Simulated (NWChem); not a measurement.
# C₃H₅F; SMILES C=C(C)F

```xyz
9

C     -1.0573    -0.9682     0.0000
C     -0.0595    -0.0885     0.0000
C     -0.1394     1.3950     0.0000
F      1.2087    -0.5229     0.0000
H     -2.0920    -0.6266     0.0000
H     -0.8522    -2.0397     0.0000
H      0.3715     1.8036     0.8865
H     -1.1817     1.7369     0.0000
H      0.3715     1.8036    -0.8865
```
Atoms are numbered in this order, from 1.

Program: NWChem. Geometry: optimised at PBE0/def2-SVP. Level: PBE0/def2-SVP with SMD (1 M gas to 1 M solution), gas-phase geometry.

For solvent n-hexane:

```yaml
solvation free energy (kcal/mol): -2.0
cavity-dispersion-structure term (kcal/mol): -0.6
dipole in solution (D): 1.64
```

Q: What are these values for solvent water?

A: 
| Item | Value |
|---|---|
| solvation free energy (kcal/mol) | 0.8 |
| cavity-dispersion-structure term (kcal/mol) | 3.8 |
| dipole in solution (D) | 1.86 |
